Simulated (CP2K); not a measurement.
# A workflow on AgF (SMILES [F][Ag])

Aim: energy and gradient (revPBE/TZVP-MOLOPT-PBE-GTH), then energy and gradient (revPBE/TZVP-MOLOPT-PBE-GTH), then energy and gradient (revPBE/TZVP-MOLOPT-PBE-GTH), then energy and gradient (revPBE/TZVP-MOLOPT-PBE-GTH), then energy and forces (revPBE/TZVP-MOLOPT-PBE-GTH) of AgF. 

The calculation is run with CP2K 2026.2.

## 1. Starting point

AgF: 2 atoms, total charge 0, spin state singlet. As SMILES, `[F][Ag]`. The coordinates come from a PBE0-D4/def2-TZVP relaxation.

Bond lengths: F1–Ag2 1.986 Å.

## 2. Energy and gradient at revPBE/TZVP-MOLOPT-PBE-GTH (core potential, fft library FFTW3) (run 1)

File qs.inp:

```
&GLOBAL
 PROJECT_NAME qs
 RUN_TYPE ENERGY_FORCE
 PRINT_LEVEL MEDIUM
 PREFERRED_FFT_LIBRARY FFTW3
&END GLOBAL

&FORCE_EVAL
 METHOD QUICKSTEP
 &DFT
  BASIS_SET_FILE_NAME BASIS_MOLOPT_UZH
  POTENTIAL_FILE_NAME POTENTIAL_UZH
  CHARGE 0
  MULTIPLICITY 1
  &QS
   METHOD GPW
   EPS_DEFAULT 1.0E-10
  &END QS
  &MGRID
   CUTOFF 400
   REL_CUTOFF 50
   NGRIDS 4
  &END MGRID
  &POISSON
   PERIODIC NONE
   POISSON_SOLVER MULTIPOLE
  &END POISSON
  &SCF
   SCF_GUESS ATOMIC
   EPS_SCF 1.0E-06
   MAX_SCF 30
   &OT ON
    MINIMIZER DIIS
    PRECONDITIONER FULL_ALL
   &END OT
   &OUTER_SCF
    EPS_SCF 1.0E-06
    MAX_SCF 5
   &END OUTER_SCF
  &END SCF
  &XC
   &XC_FUNCTIONAL
    &PBE
     PARAMETRIZATION REVPBE
    &END PBE
   &END XC_FUNCTIONAL
  &END XC
  &PRINT
   &MOMENTS
    PERIODIC F
    REFERENCE COM
    MAX_MOMENT 1
   &END MOMENTS
   &MO_CUBES
    NLUMO 1
    NHOMO -1
    WRITE_CUBE F
   &END MO_CUBES
   &HIRSHFELD OFF
   &END HIRSHFELD
  &END PRINT
 &END DFT
 &SUBSYS
  &CELL
   ABC [angstrom] 8.7 7.6 7.8
   PERIODIC NONE
  &END CELL
  &COORD
   F      0.860000    -0.334300     0.425600
   Ag    -0.830500     0.274100    -0.421500
  &END COORD
  &TOPOLOGY
   &CENTER_COORDINATES
   &END CENTER_COORDINATES
  &END TOPOLOGY
  &KIND F
   BASIS_SET TZVP-MOLOPT-PBE-GTH-q7
   POTENTIAL GTH-PBE-q7
  &END KIND
  &KIND Ag
   BASIS_SET TZVP-MOLOPT-PBE-GTH-q11
   POTENTIAL GTH-PBE-q11
  &END KIND
 &END SUBSYS
 &PRINT
  &FORCES ON
  &END FORCES
 &END PRINT
&END FORCE_EVAL
```

Command:

```bash
$ OMP_NUM_THREADS=1 cp2k.psmp -i qs.inp -o qs.out
```

The log of the run:

```text
CP2K| version string:                                       CP2K version 2026.2
[...]
 GLOBAL| Method name                                                        CP2K
[...]
 GLOBAL| Run type                                                   ENERGY_FORCE
[...]
 DFT| Spin restricted Kohn-Sham (RKS) calculation                            RKS
 DFT| Multiplicity                                                             1
[...]
 DFT| Charge                                                                   0
[...]
 FUNCTIONAL| PBE:
 QS| Method:                                                                 GPW
[...]
 QS| Density cutoff [a.u.]:                                                200.0
[...]
 QS| Relative density cutoff [a.u.]:                                        25.0
[...]
                             - Atoms:                                          2
[...]
                             - Spherical basis functions:                     51
[...]
 Number of electrons:                                                         18
[...]
     1 OT DIIS     0.15E+00    0.8     0.20205555       -60.6402799508 -6.06E+01
[...]
     8 OT DIIS     0.15E+00    0.8     0.00000036       -61.3388683631 -8.47E-11
  *** SCF run converged in     8 steps ***
[...]
  Overlap energy of the core charge distribution:               0.00000001717771
  Self energy of the core charge distribution:               -123.96349632911135
  Core Hamiltonian energy:                                     38.48568465259922
  Hartree energy:                                              34.63803002015423
  Exchange-correlation energy:                                -10.49908672391914
  Total energy:                                               -61.33886836309932
[...]
 HOMO - LUMO gap [eV] :    2.514288
[...]
 ENERGY| Total FORCE_EVAL ( QS ) energy [hartree]            -61.338868363104496
[...]
```

Run time: 35 s. Hardware: 1 thread of Intel Xeon at 2.80GHz (Skylake/Cascade Lake), shared host; peak memory 0.53 GiB.

## 3. Energy and gradient at revPBE/TZVP-MOLOPT-PBE-GTH (core potential, fft library FFTW3, fftw plan MEASURE) (run 2)

File gas.inp:

```
&GLOBAL
  PROJECT_NAME gas
  RUN_TYPE ENERGY_FORCE
  PRINT_LEVEL MEDIUM
  PREFERRED_FFT_LIBRARY FFTW3
  FFTW_PLAN_TYPE MEASURE
&END

&FORCE_EVAL
  METHOD QUICKSTEP
  &DFT
    BASIS_SET_FILE_NAME BASIS_MOLOPT_UZH
    POTENTIAL_FILE_NAME POTENTIAL_UZH
    &QS
      METHOD GPW
      EPS_DEFAULT 1.0E-10
    &END
    &MGRID
      CUTOFF 400
      REL_CUTOFF 50
      NGRIDS 4
    &END
    # cluster boundary conditions
    &POISSON
      PERIODIC NONE
      POISSON_SOLVER MULTIPOLE
    &END
    &SCF
      SCF_GUESS ATOMIC
      EPS_SCF 1.0E-06
      MAX_SCF 30
      &OT
        MINIMIZER DIIS
        PRECONDITIONER FULL_ALL
      &END
      &OUTER_SCF
        EPS_SCF 1.0E-06
        MAX_SCF 5
      &END
    &END
    &XC
      &XC_FUNCTIONAL
        &PBE
          PARAMETRIZATION REVPBE
        &END
      &END
    &END
    # extra output
    &PRINT
      &MOMENTS
        PERIODIC F
        REFERENCE COM
        MAX_MOMENT 1
      &END
      &MO_CUBES
        NLUMO 1
        NHOMO -1
        WRITE_CUBE F
      &END
      &HIRSHFELD OFF
      &END
    &END
  &END
  # structure
  &SUBSYS
    &CELL
      ABC 8.7 7.6 7.8
      PERIODIC NONE
    &END
    &COORD
      F      0.860000    -0.334300     0.425600
      Ag    -0.830500     0.274100    -0.421500
    &END
    &TOPOLOGY
      &CENTER_COORDINATES
      &END
    &END
    &KIND F
      BASIS_SET TZVP-MOLOPT-PBE-GTH-q7
      POTENTIAL GTH-PBE-q7
    &END
    &KIND Ag
      BASIS_SET TZVP-MOLOPT-PBE-GTH-q11
      POTENTIAL GTH-PBE-q11
    &END
  &END
  # extra output
  &PRINT
    &FORCES ON
    &END
  &END
&END
```

Command:

```bash
$ OMP_NUM_THREADS=1 cp2k.psmp gas.inp > gas.out
```

The log of the run:

```text
CP2K| version string:                                       CP2K version 2026.2
[...]
 GLOBAL| Method name                                                        CP2K
[...]
 GLOBAL| Run type                                                   ENERGY_FORCE
[...]
 DFT| Spin restricted Kohn-Sham (RKS) calculation                            RKS
 DFT| Multiplicity                                                             1
[...]
 DFT| Charge                                                                   0
[...]
 FUNCTIONAL| PBE:
 QS| Method:                                                                 GPW
[...]
 QS| Density cutoff [a.u.]:                                                200.0
[...]
 QS| Relative density cutoff [a.u.]:                                        25.0
[...]
                             - Atoms:                                          2
[...]
                             - Spherical basis functions:                     51
[...]
 Number of electrons:                                                         18
[...]
     1 OT DIIS     0.15E+00    0.8     0.20205555       -60.6402799508 -6.06E+01
[...]
     8 OT DIIS     0.15E+00    0.6     0.00000036       -61.3388683631 -8.46E-11
  *** SCF run converged in     8 steps ***
[...]
  Overlap energy of the core charge distribution:               0.00000001717771
  Self energy of the core charge distribution:               -123.96349632911135
  Core Hamiltonian energy:                                     38.48568465259702
  Hartree energy:                                              34.63803002015568
  Exchange-correlation energy:                                -10.49908672391875
  Total energy:                                               -61.33886836309969
[...]
 HOMO - LUMO gap [eV] :    2.514288
[...]
 ENERGY| Total FORCE_EVAL ( QS ) energy [hartree]            -61.338868363104950
[...]
```

It took 29 s on 1 thread of Intel Xeon at 2.80GHz (Skylake/Cascade Lake), shared host; peak memory 0.54 GiB.

## 4. Energy and forces at revPBE/TZVP-MOLOPT-PBE-GTH (core potential, extended fft lengths yes, fft library FFTW3) (run 3)

File run.inp:

```
&GLOBAL
 PROJECT run
 RUN_TYPE ENERGY_FORCE
 PRINT_LEVEL MEDIUM
 EXTENDED_FFT_LENGTHS T
 PREFERRED_FFT_LIBRARY FFTW3
&END GLOBAL
&FORCE_EVAL
 METHOD QUICKSTEP
 &DFT
  BASIS_SET_FILE_NAME BASIS_MOLOPT_UZH
  POTENTIAL_FILE_NAME POTENTIAL_UZH
  CHARGE 0
  MULTIPLICITY 1
  &QS
   METHOD GPW
   EPS_DEFAULT 1.0E-10
  &END QS
  &MGRID
   CUTOFF 400
   REL_CUTOFF 50
   NGRIDS 4
  &END MGRID
  &POISSON
   PERIODIC NONE
   POISSON_SOLVER MULTIPOLE
  &END POISSON
  &SCF
   SCF_GUESS ATOMIC
   EPS_SCF 1.0E-06
   MAX_SCF 30
   &OT ON
    MINIMIZER DIIS
    PRECONDITIONER FULL_ALL
   &END OT
   &OUTER_SCF
    EPS_SCF 1.0E-06
    MAX_SCF 5
   &END OUTER_SCF
  &END SCF
  &XC
   &XC_FUNCTIONAL
    &PBE
     PARAMETRIZATION REVPBE
    &END PBE
   &END XC_FUNCTIONAL
  &END XC
  &PRINT
   &MOMENTS
    PERIODIC F
    REFERENCE COM
    MAX_MOMENT 1
   &END MOMENTS
   &MO_CUBES
    NLUMO 1
    NHOMO -1
    WRITE_CUBE F
   &END MO_CUBES
   &HIRSHFELD OFF
   &END HIRSHFELD
  &END PRINT
 &END DFT
 &SUBSYS
  &CELL
   ABC [angstrom] 8.7 7.6 7.8
   PERIODIC NONE
  &END CELL
  &COORD
   F      0.860000    -0.334300     0.425600
   Ag    -0.830500     0.274100    -0.421500
  &END COORD
  &TOPOLOGY
   &CENTER_COORDINATES
   &END CENTER_COORDINATES
  &END TOPOLOGY
  &KIND F
   BASIS_SET TZVP-MOLOPT-PBE-GTH-q7
   POTENTIAL GTH-PBE-q7
  &END KIND
  &KIND Ag
   BASIS_SET TZVP-MOLOPT-PBE-GTH-q11
   POTENTIAL GTH-PBE-q11
  &END KIND
 &END SUBSYS
 &PRINT
  &FORCES ON
  &END FORCES
 &END PRINT
&END FORCE_EVAL
```

Command:

```bash
$ OMP_NUM_THREADS=1 cp2k.psmp -i run.inp > run.out 2>&1
```

The log of the run:

```text
CP2K| version string:                                       CP2K version 2026.2
[...]
 GLOBAL| Method name                                                        CP2K
[...]
 GLOBAL| Run type                                                   ENERGY_FORCE
[...]
 DFT| Spin restricted Kohn-Sham (RKS) calculation                            RKS
 DFT| Multiplicity                                                             1
[...]
 DFT| Charge                                                                   0
[...]
 FUNCTIONAL| PBE:
 QS| Method:                                                                 GPW
[...]
 QS| Density cutoff [a.u.]:                                                200.0
[...]
 QS| Relative density cutoff [a.u.]:                                        25.0
[...]
                             - Atoms:                                          2
[...]
                             - Spherical basis functions:                     51
[...]
 Number of electrons:                                                         18
[...]
     1 OT DIIS     0.15E+00    0.8     0.20210796       -60.6403611114 -6.06E+01
[...]
     5 OT DIIS     0.15E+00    0.8     0.00000054       -61.3389488126 -2.21E-10
  *** SCF run converged in     5 steps ***
[...]
  Overlap energy of the core charge distribution:               0.00000001717771
  Self energy of the core charge distribution:               -123.96349632911135
  Core Hamiltonian energy:                                     38.48600909528071
  Hartree energy:                                              34.63769813399967
  Exchange-correlation energy:                                -10.49915972989705
  Total energy:                                               -61.33894881255031
[...]
 HOMO - LUMO gap [eV] :    2.512707
[...]
 ENERGY| Total FORCE_EVAL ( QS ) energy [hartree]            -61.338948812560091
[...]
```

Wall time 31 s (1 thread of Intel Xeon at 2.80GHz (Skylake/Cascade Lake), shared host); peak memory 0.52 GiB.

Run 4 isn't shown in full; the table further down has it.

## 5. Energy and gradient at revPBE/TZVP-MOLOPT-PBE-GTH (core potential, pw grid NS-HALFSPACE) (run 5)

File mol.inp:

```
&GLOBAL
    PROJECT mol
    RUN_TYPE ENERGY_FORCE
    PRINT_LEVEL MEDIUM
&END GLOBAL
&FORCE_EVAL
    METHOD QS
    &DFT
        BASIS_SET_FILE_NAME BASIS_MOLOPT_UZH
        POTENTIAL_FILE_NAME POTENTIAL_UZH
        &QS
            METHOD GPW
            EPS_DEFAULT 1.0E-10
            PW_GRID NS-HALFSPACE
        &END QS
        &MGRID
            CUTOFF 400
            REL_CUTOFF 50
            NGRIDS 4
        &END MGRID
        &POISSON
            PERIODIC NONE
            POISSON_SOLVER MULTIPOLE
        &END POISSON
        &SCF
            SCF_GUESS ATOMIC
            EPS_SCF 1.0E-06
            MAX_SCF 30
            &OT
                MINIMIZER DIIS
                PRECONDITIONER FULL_ALL
            &END OT
            &OUTER_SCF
                EPS_SCF 1.0E-06
                MAX_SCF 5
            &END OUTER_SCF
        &END SCF
        &XC
            &XC_FUNCTIONAL
                &PBE
                    PARAMETRIZATION REVPBE
                &END PBE
            &END XC_FUNCTIONAL
        &END XC
        &PRINT
            &MOMENTS
                PERIODIC F
                REFERENCE COM
                MAX_MOMENT 1
            &END MOMENTS
            &MO_CUBES
                NLUMO 1
                NHOMO -1
                WRITE_CUBE F
            &END MO_CUBES
            &HIRSHFELD OFF
            &END HIRSHFELD
        &END PRINT
    &END DFT
    &SUBSYS
        &CELL
            ABC 8.7 7.6 7.8
            PERIODIC NONE
        &END CELL
        &COORD
            F      0.860000    -0.334300     0.425600
            Ag    -0.830500     0.274100    -0.421500
        &END COORD
        &TOPOLOGY
            &CENTER_COORDINATES
            &END CENTER_COORDINATES
        &END TOPOLOGY
        &KIND F
            BASIS_SET TZVP-MOLOPT-PBE-GTH-q7
            POTENTIAL GTH-PBE-q7
        &END KIND
        &KIND Ag
            BASIS_SET TZVP-MOLOPT-PBE-GTH-q11
            POTENTIAL GTH-PBE-q11
        &END KIND
    &END SUBSYS
    &PRINT
        &FORCES ON
        &END FORCES
    &END PRINT
&END FORCE_EVAL
```

Command:

```bash
$ OMP_NUM_THREADS=1 cp2k.psmp -i mol.inp -o mol.out
```

The log of the run:

```text
CP2K| version string:                                       CP2K version 2026.2
[...]
 GLOBAL| Method name                                                        CP2K
[...]
 GLOBAL| Run type                                                   ENERGY_FORCE
[...]
 DFT| Spin restricted Kohn-Sham (RKS) calculation                            RKS
 DFT| Multiplicity                                                             1
[...]
 DFT| Charge                                                                   0
[...]
 FUNCTIONAL| PBE:
 QS| Method:                                                                 GPW
[...]
 QS| Density cutoff [a.u.]:                                                200.0
[...]
 QS| Relative density cutoff [a.u.]:                                        25.0
[...]
                             - Atoms:                                          2
[...]
                             - Spherical basis functions:                     51
[...]
 Number of electrons:                                                         18
[...]
     1 OT DIIS     0.15E+00    1.2     0.20406414       -60.6343211080 -6.06E+01
[...]
     9 OT DIIS     0.15E+00    1.3     0.00000046       -61.3364478344 -2.74E-10
  *** SCF run converged in     9 steps ***
[...]
  Overlap energy of the core charge distribution:               0.00000001717771
  Self energy of the core charge distribution:               -123.96349632911135
  Core Hamiltonian energy:                                     38.47969603820251
  Hartree energy:                                              34.64437626948788
  Exchange-correlation energy:                                -10.49702383011748
  Total energy:                                               -61.33644783436074
[...]
 HOMO - LUMO gap [eV] :    2.434118
[...]
 ENERGY| Total FORCE_EVAL ( QS ) energy [hartree]            -61.336447834371029
[...]
```

It took 55 s on 1 thread of Intel Xeon at 2.80GHz (Skylake/Cascade Lake), shared host; peak memory 0.64 GiB.

## 6. Overview of the runs

| run | level | fftw plan | extended fft lengths | energy (Eh) | dipole moment (D) | HOMO energy (eV) | LUMO energy (eV) | wall time |
| --- | --- | --- | --- | --- | --- | --- | --- | --- |
| 1 | revPBE/TZVP-MOLOPT-PBE-GTH (core potential, fft library FFTW3) | – | – | -61.338868 | 5.15 | -6.49 | -3.98 | 35 s |
| 2 | revPBE/TZVP-MOLOPT-PBE-GTH (core potential, fft library FFTW3, fftw plan MEASURE) | MEASURE | – | -61.338868 | 5.15 | -6.49 | -3.98 | 29 s |
| 3 | revPBE/TZVP-MOLOPT-PBE-GTH (core potential, extended fft lengths yes, fft library FFTW3) | – | yes | -61.338949 | 5.15 | -6.49 | -3.98 | 31 s |
| 4 | revPBE/TZVP-MOLOPT-PBE-GTH (core potential, fft library FFTSG) | – | – | -61.338868 | 5.15 | -6.49 | -3.98 | 46 s |
| 5 | revPBE/TZVP-MOLOPT-PBE-GTH (core potential, pw grid NS-HALFSPACE) | – | – | -61.336448 | 5.01 | -6.49 | -4.06 | 55 s |

## 7. Outcome

```
                                        quantity         value
 run 5, revPBE/TZVP-MOLOPT-PBE-GTH: total energy  -61.33645 Eh
run 5, revPBE/TZVP-MOLOPT-PBE-GTH: dipole moment        5.01 D
  run 5, revPBE/TZVP-MOLOPT-PBE-GTH: HOMO energy      -6.49 eV
  run 5, revPBE/TZVP-MOLOPT-PBE-GTH: LUMO energy      -4.06 eV
run 5, revPBE/TZVP-MOLOPT-PBE-GTH: HOMO–LUMO gap       2.43 eV
```

Of the runs within 0.1 mEh of the first, run 2 is fastest: 29 s against 35 s. Over the runs the total energy spans 0.068 eV, nearly all of it from run 5, revPBE/TZVP-MOLOPT-PBE-GTH, which stands apart from the rest. All runs together took 3.3 min, the longest 55 s.
